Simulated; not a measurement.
# BH8N3Si: molecular dynamics, part 2 of 3

Aim: follow the molecule's vibrations and see whether its bonds hold. The start is relaxed first. Runs: 166 steps of 0.5 fs at constant energy, with velocities drawn for 1000 K; 40 steps of 3 fs at constant energy, with velocities drawn for 300 K; 98 steps of 0.5 fs under a Langevin thermostat, set from 700 K to 1400 K by a schedule. SMILES of the start: BN[SiH](N)N.

RKS CAM-B3LYP/STO-3G. Earlier steps stand in the parts before.

### 7 Snapshots as a file

Positions (Å) and forces (eV/Å):

```xyz
13
time_fs=10.5 T=424 dE=0.8281
B    -2.060   -0.649   -0.462    1.279   -1.421    0.470
N    -1.056   -0.568    0.485    1.406    2.043   -1.565
Si    0.422    0.523    0.296    0.802   -1.438    2.894
N     0.959    0.783   -1.284   -1.467    4.979    0.745
N     1.643   -0.131    1.491   -2.386   -1.564   -2.117
H    -1.833   -0.208   -1.499   -0.336    0.548   -0.550
H    -2.891   -1.424   -0.254   -0.840    0.250   -0.039
H    -1.216   -0.969    1.407    0.073   -0.563    1.047
H     0.055    1.831    0.739   -0.026    0.271    0.195
H     1.210    0.135   -1.959    0.950   -2.736   -2.447
H     0.755    1.751   -1.758    0.488   -2.594    1.351
H     2.362    0.395    1.970    0.566    1.085    0.127
H     1.973   -1.134    1.409   -0.508    1.141   -0.112
13
time_fs=21.0 T=544 dE=0.6512
B    -2.095   -0.699   -0.446    1.227    1.740    1.480
N    -1.036   -0.547    0.480   -0.409   -0.570   -1.948
Si    0.449    0.449    0.318   -0.772    1.154   -1.651
N     0.969    0.835   -1.314   -0.193   -0.223    0.702
N     1.595   -0.080    1.448    0.019   -0.500    0.129
H    -2.019   -0.120   -1.424    0.569    0.174   -1.153
H    -3.169   -1.036   -0.224   -0.298   -1.104    0.693
H    -1.127   -0.973    1.411   -0.160   -0.291    0.641
H     0.050    1.753    0.733    0.041    0.425    0.367
H     1.450    0.195   -1.979   -0.297    0.432    0.334
H     0.978    1.843   -1.623   -0.016   -1.311    0.304
H     2.167    0.654    1.887    0.236   -0.430    0.128
H     1.948   -1.045    1.571    0.053    0.504   -0.025
13
time_fs=31.0 T=431 dE=0.8155
B    -2.110   -0.634   -0.404    1.057   -0.523    1.207
N    -1.008   -0.563    0.421    0.635   -0.212    0.397
Si    0.447    0.425    0.302   -1.458    1.922   -0.710
N     0.956    0.827   -1.276    1.556   -3.862   -1.897
N     1.552   -0.052    1.421    2.089    0.655    2.035
H    -1.964   -0.253   -1.461   -0.483    0.505   -1.166
H    -3.010   -1.146    0.091   -0.960   -0.251   -0.394
H    -1.099   -0.968    1.380   -0.111    0.112   -0.179
H     0.142    1.714    0.873   -0.306    0.200   -0.395
H     1.626    0.237   -1.920   -1.985    1.278    1.915
H     1.124    1.786   -1.469    0.237    2.204   -0.374
H     2.102    0.726    1.864   -0.571   -0.881   -0.341
H     1.985   -0.933    1.644    0.300   -1.148   -0.098
13
time_fs=41.5 T=484 dE=0.7381
B    -2.124   -0.600   -0.368    0.940   -1.594    0.735
N    -0.937   -0.597    0.380   -2.369   -0.754    0.884
Si    0.405    0.467    0.274    1.747    1.165    3.342
N     0.951    0.797   -1.268    1.219   -3.072   -2.060
N     1.597   -0.075    1.479   -1.491    1.146   -0.941
H    -2.245   -0.270   -1.440    0.402    1.121   -1.232
H    -3.010   -1.220    0.019   -0.583   -0.106    0.668
H    -1.099   -0.967    1.367    0.542    0.225   -1.103
H     0.015    1.792    0.740    0.059   -0.365   -0.020
H     1.637    0.128   -1.760   -1.314    1.419    0.739
H     1.222    1.752   -1.379    0.708    1.676   -0.689
H     2.142    0.638    2.004   -0.163   -0.547   -0.321
H     2.008   -1.008    1.508    0.303   -0.313   -0.002
13
time_fs=52.0 T=531 dE=0.6727
B    -2.142   -0.664   -0.381    1.286    0.796    2.508
N    -0.948   -0.643    0.356    0.512   -0.308    0.786
Si    0.413    0.541    0.333   -0.129    0.139   -1.400
N     0.975    0.756   -1.340   -0.959    3.108    1.452
N     1.565   -0.088    1.483   -0.947   -1.527   -1.292
H    -2.190    0.095   -1.211   -0.262    0.520   -1.596
H    -3.089   -1.117    0.109   -0.213   -0.812   -0.353
H    -0.882   -1.171    1.278   -0.427    0.177   -0.972
H    -0.145    1.841    0.679    0.510   -0.321    0.297
H     1.576    0.074   -1.737    1.457   -2.100   -0.921
H     1.424    1.703   -1.593   -0.975   -1.447    0.734
H     2.185    0.460    2.058    0.600    0.980    0.567
H     2.030   -1.003    1.254   -0.453    0.797    0.189
13
time_fs=62.0 T=503 dE=0.7146
B    -2.126   -0.620   -0.325   -0.437   -1.363   -0.217
N    -0.930   -0.685    0.350    0.920    1.337    0.063
Si    0.423    0.605    0.354   -1.798   -1.551   -1.983
N     0.981    0.703   -1.357   -1.791    5.479    2.546
N     1.494   -0.109    1.458    0.772   -1.561   -0.317
H    -2.231    0.143   -1.167   -0.363    0.913   -0.404
H    -2.983   -1.445   -0.159    0.726    0.657    0.027
H    -0.847   -1.489    1.009    0.492    0.429    0.287
H     0.000    1.874    0.911    0.002   -0.113   -0.403
H     1.478   -0.070   -1.667    2.192   -3.291   -1.415
H     1.519    1.612   -1.638   -1.129   -2.059    0.681
H     2.134    0.487    1.974    0.713    0.569    0.562
H     2.035   -0.921    1.062   -0.299    0.554    0.573
13
time_fs=72.5 T=713 dE=0.4092
B    -2.096   -0.597   -0.326    0.919   -1.839    0.282
N    -0.856   -0.634    0.348   -1.786    2.032   -1.495
Si    0.383    0.617    0.318    0.313   -1.193    1.563
N     0.944    0.666   -1.280    0.486    0.096   -0.991
N     1.480   -0.150    1.460    0.358    1.227    0.575
H    -2.485    0.352   -0.907    0.282   -0.098    0.328
H    -2.680   -1.647   -0.397    0.074    1.060    0.213
H    -0.525   -1.449    0.865   -0.090   -0.985    0.395
H     0.115    1.915    0.856   -0.357    0.247   -0.178
H     1.359   -0.234   -1.592   -0.137    0.101   -0.246
H     1.589    1.423   -1.560    0.001    0.147   -0.054
H     2.119    0.547    1.927   -0.247   -0.575   -0.201
H     2.094   -0.888    1.074    0.183   -0.220   -0.190
13
time_fs=83.0 T=245 dE=1.0824
B    -2.023   -0.631   -0.330   -3.261    0.332    0.279
N    -0.843   -0.540    0.308   -0.463   -3.260    0.495
Si    0.355    0.603    0.330    2.823    1.450    0.766
N     0.936    0.641   -1.261   -1.133   -4.753   -1.587
N     1.490   -0.156    1.478    0.134    1.968    0.964
H    -2.533    0.415   -0.412   -0.410    0.023   -1.122
H    -2.643   -1.652   -0.489    0.831    0.835   -0.001
H    -0.470   -1.445    0.615    0.436   -0.704    0.302
H    -0.028    1.946    0.598   -0.092    0.366    0.638
H     1.160   -0.325   -1.755   -0.593    2.723    1.349
H     1.619    1.294   -1.513    2.306    2.253   -1.011
H     2.181    0.507    1.955   -0.941   -0.620   -0.562
H     2.094   -0.857    1.032    0.363   -0.614   -0.512
```

Reading of run 1. The temperature starts at 1000 K and averages 509 K in the second half, where it ranges from 245 to 713 K. About half is expected from a start at a minimum: kinetic energy passes into potential energy until both shares match. The total energy strays from its start by at most 0.80 meV/atom, 1.5 % of the mean kinetic energy, so a step of 0.5 fs is short enough over this time. No bond forms or breaks.

### 8 Run 2

40 steps of 3 fs at constant energy, with velocities drawn for 300 K, from the relaxed start.

The input, input.yaml:

```yaml
crystal:
  periodic: [false, false, false]
  atoms:
    - { symbol: B, position_ang: [-1.971178, -0.69345, -0.494891] }
    - { symbol: "N", position_ang: [-0.995592, -0.500854, 0.461175] }
    - { symbol: Si, position_ang: [0.416855, 0.566575, 0.36201] }
    - { symbol: "N", position_ang: [0.946076, 0.730146, -1.275629] }
    - { symbol: "N", position_ang: [1.562325, -0.173892, 1.437301] }
    - { symbol: H, position_ang: [-1.890291, -0.121715, -1.511904] }
    - { symbol: H, position_ang: [-2.862097, -1.421612, -0.293468] }
    - { symbol: H, position_ang: [-1.082665, -1.016718, 1.360451] }
    - { symbol: H, position_ang: [0.126858, 1.889871, 0.850855] }
    - { symbol: H, position_ang: [0.938958, -0.123375, -1.863103] }
    - { symbol: H, position_ang: [0.512281, 1.49555, -1.822219] }
    - { symbol: H, position_ang: [2.376009, 0.422752, 1.681464] }
    - { symbol: H, position_ang: [1.942861, -1.087979, 1.122858] }
basis:
  gaussian: { orbitals: STO-3G }
hamiltonian:
  xc: cam_b3lyp
md:
  timestep: 3.0
  n_steps: 40
  ensemble: nve
  temperature: 300.0
  initial_velocities: maxwell_boltzmann
  seed: 154082
scf:
  lower_state_search: "off"
```

On the command line:

```sh
> dft run input.yaml --threads 1 --pin off --max-ram 2048MiB --backend cpu --events-out ev --progress --plain --runs-dir out
```

Log (excerpt; [...] marks lines left out):

```text
Warning: RAYON_NUM_THREADS=1 ignored (pool sized by the plan → 1); use --threads N
[...]
Functional definition: CAM-B3LYP
[...]
531 factors; integrals over basis functions are off by at most 2.6e-5 eV
214 factors; integrals over basis functions are off by at most 8.5e-7 eV
[...]
mean field -12993.89485852 eV, -477.5168284725 hartree, gradient 5.7e-6 eV, S^2 0.000000; 0 other end points of the search recorded, 0 dependent functions left out
[...]
Atom 9 at   -51.082514  -287.940565  -295.866159 Å, force     0.000002     0.000003     0.000004 eV/Å
Atom 10 at    59.513927  -302.049158    97.474868 Å, force    -0.000045     0.000085     0.000073 eV/Å
Atom 11 at   293.732926   321.328388   440.922493 Å, force    -0.000002    -0.000002    -0.000003 eV/Å
Atom 12 at    50.426003  -118.875740    37.621310 Å, force     0.000222     0.000372     0.000062 eV/Å
Dipole moment:    -4.962128     6.586510    -5.953824 e Å
Checks for a lower state left out: stability, starts, cluster_reference, orbital_swaps, neighbouring_geometries, increment
```

It took 5.7 min on 1 thread of Arm Neoverse V2, shared host; peak memory 0.11 GiB.

### 9 What the atoms did

The trajectory, every 3 steps (energies from step 0):

```
time (fs)    T (K)  potential energy change (meV/atom)  total energy change (meV/atom)
      0.0      300                                 0.0                            0.00
      9.0      332                                46.7                           50.19
     18.0     1134                               408.2                          499.42
     27.0  2657278                              2995.9                       293599.75
     36.0  2737892                              4647.6                       304068.54
     45.0  2738100                              4728.7                       304172.47
     54.0  3603639                              5302.1                       399413.11
     63.0  3770028                              5681.1                       417990.74
     72.0  3766780                              6036.6                       417991.05
     81.0  3767141                              5992.6                       417986.44
     90.0  3767278                              5991.5                       418000.40
     99.0  3769637                              5706.6                       417973.54
    108.0  3770306                              5912.3                       418252.40
    117.0  3766378                              6432.2                       418342.57
    120.0  3765536                              6526.0                       418344.32
```

time (fs), T (K) and a bar:
```
      0.0        300 
      6.0        134 
      9.0        332 
     15.0        428 
     21.0      63558 #
     27.0    2657278 #####################
     30.0    2654595 #####################
     36.0    2737892 ######################
     42.0    2736664 ######################
     48.0    2932614 #######################
     51.0    3602779 #############################
     57.0    3603855 #############################
     63.0    3770028 ##############################
     69.0    3768469 ##############################
     72.0    3766780 ##############################
     78.0    3766646 ##############################
     84.0    3766568 ##############################
     90.0    3767278 ##############################
     93.0    3768238 ##############################
     99.0    3769637 ##############################
    105.0    3771932 ##############################
    111.0    3769445 ##############################
    114.0    3768137 ##############################
    120.0    3765536 ##############################
```

Bonds that form or break, judged by distance (formed within 1.15 times the sum of covalent radii and held on average over 12 fs, broken when stretched by half; pairs already stretched at the start don't count as bonds):

```
time (fs)    bond   event
     24.0   N2–H8  breaks
     27.0  N4–H10  breaks
     27.0  N5–H12  breaks
     30.0  N5–H13  breaks
     33.0  Si3–N5  breaks
     33.0  N4–H11  breaks
     36.0  Si3–N4  breaks
     39.0  N2–Si3  breaks
     48.0   B1–H7  breaks
     54.0   B1–H6  breaks
     63.0  Si3–H7   forms
    114.0   B1–N2  breaks
    117.0  Si3–H9  breaks
```

Reading of run 2. The temperature runs away to 3771932 K: the integration has become unstable, and nothing after that is physical.

### 10 Run 3

98 steps of 0.5 fs under a Langevin thermostat, set from 700 K to 1400 K by a schedule, from the relaxed start.

Edit input.yaml of step 8 so:

```diff
@@ -21,8 +21,12 @@
 md:
-  timestep: 3.0
-  n_steps: 40
-  ensemble: nve
-  temperature: 300.0
+  timestep: 0.5
+  n_steps: 98
+  ensemble: nvt_langevin
+  temperature: 700.0
   initial_velocities: maxwell_boltzmann
-  seed: 154082
+  seed: 149600
+  friction: 0.005
+  temperature_schedule:
+    - { n_steps: 24, end_temperature: 700.0 }
+    - { n_steps: 73, end_temperature: 1400.0 }
 scf:
```

On the command line:

```sh
> dft run input.yaml --threads 1 --pin off --max-ram 2048MiB --backend cpu --events-out ev --progress --plain --runs-dir out
```

Log (excerpt; [...] marks lines left out):

```text
Warning: RAYON_NUM_THREADS=1 ignored (pool sized by the plan → 1); use --threads N
[...]
[... 1 set-up line as earlier in the session ...]
[...]
531 factors; integrals over basis functions are off by at most 2.6e-5 eV
214 factors; integrals over basis functions are off by at most 8.5e-7 eV
[...]
mean field -12993.89485852 eV, -477.5168284725 hartree, gradient 5.7e-6 eV, S^2 0.000000; 0 other end points of the search recorded, 0 dependent functions left out
[...]
md step    24: t =    12.00 fs  T =   429.4 K (target 700.0 K)  F+E_penalty+E_count = -12993.51039061 eV  E_kin = 0.721558 eV  (19 SCF iters)
[...]
md step    36: t =    18.00 fs  T =   342.2 K (target 810.3 K)  F+E_penalty+E_count = -12993.39365415 eV  E_kin = 0.575084 eV  (20 SCF iters)
[...]
md step    46: t =    23.00 fs  T =   400.1 K (target 906.2 K)  F+E_penalty+E_count = -12993.47023531 eV  E_kin = 0.672311 eV  (18 SCF iters)
md step    47: t =    23.50 fs  T =   396.2 K (target 915.8 K)  F+E_penalty+E_count = -12993.44972314 eV  E_kin = 0.665820 eV  (18 SCF iters)
```

### 11 The output, continued: dynamics from the start

Output, continued (excerpt; [...] marks lines left out):

```text
md step    48: t =    24.00 fs  T =   389.7 K (target 925.3 K)  F+E_penalty+E_count = -12993.42076610 eV  E_kin = 0.654821 eV  (18 SCF iters)
[...]
md step    60: t =    30.00 fs  T =   211.6 K (target 1040.4 K)  F+E_penalty+E_count = -12993.19192672 eV  E_kin = 0.355604 eV  (19 SCF iters)
[...]
md step    72: t =    36.00 fs  T =   438.4 K (target 1155.5 K)  F+E_penalty+E_count = -12993.45222277 eV  E_kin = 0.736678 eV  (19 SCF iters)
[...]
Atom 10 at     0.571608     0.176793    -2.004526 Å, force     2.157976     0.323178     1.278111 eV/Å
Atom 11 at     2.282293     0.588813     1.827989 Å, force    -0.020206     0.945529    -0.022882 eV/Å
Atom 12 at     1.791145    -0.865986     1.373902 Å, force    -0.556773     0.469636     0.645876 eV/Å
Dipole moment:     0.593823    -0.173439     0.014989 e Å
Checks for a lower state left out: stability, starts, cluster_reference, orbital_swaps, neighbouring_geometries, increment
```

Wall time 3 min (1 thread of Arm Neoverse V2, shared host); peak memory 0.091 GiB.

### 12 What the atoms did

The trajectory, every 4 steps (energies from step 0):

```
time (fs)  T (K)  potential energy change (meV/atom)
      0.0    646                                 0.0
      2.0    355                                33.5
      4.0    453                                23.7
      6.0    347                                37.4
      8.0    312                                44.7
     10.0    410                                29.6
     12.0    429                                29.6
     14.0    388                                32.2
     16.0    402                                33.1
     18.0    342                                38.6
     20.0    340                                41.1
     22.0    377                                33.4
     24.0    390                                36.5
     26.0    425                                35.0
     28.0    401                                34.1
     30.0    212                                54.1
     32.0    397                                35.2
     34.0    349                                42.6
     36.0    438                                34.0
     38.0    455                                36.7
     40.0    353                                48.1
     42.0    470                                33.9
     44.0    437                                37.2
     46.0    421                                44.4
     48.0    332                                62.5
     49.0    359                                58.1
```

time (fs), T (K) and a bar:
```
      0.0        646 ##############################
      2.0        355 ##########
      4.5        459 #################
      6.5        298 ######
      8.5        329 ########
     10.5        433 ###############
     13.0        377 ###########
     15.0        423 ###############
     17.0        363 ##########
     19.0        329 ########
     21.5        356 ##########
     23.5        396 #############
     25.5        414 ##############
     27.5        462 #################
     30.0        212 
     32.0        397 #############
     34.0        349 #########
     36.0        438 ################
     38.5        433 ###############
     40.5        374 ###########
     42.5        472 ##################
     44.5        445 ################
     47.0        372 ###########
     49.0        359 ##########
```

(Continued in part 3 of 3.)
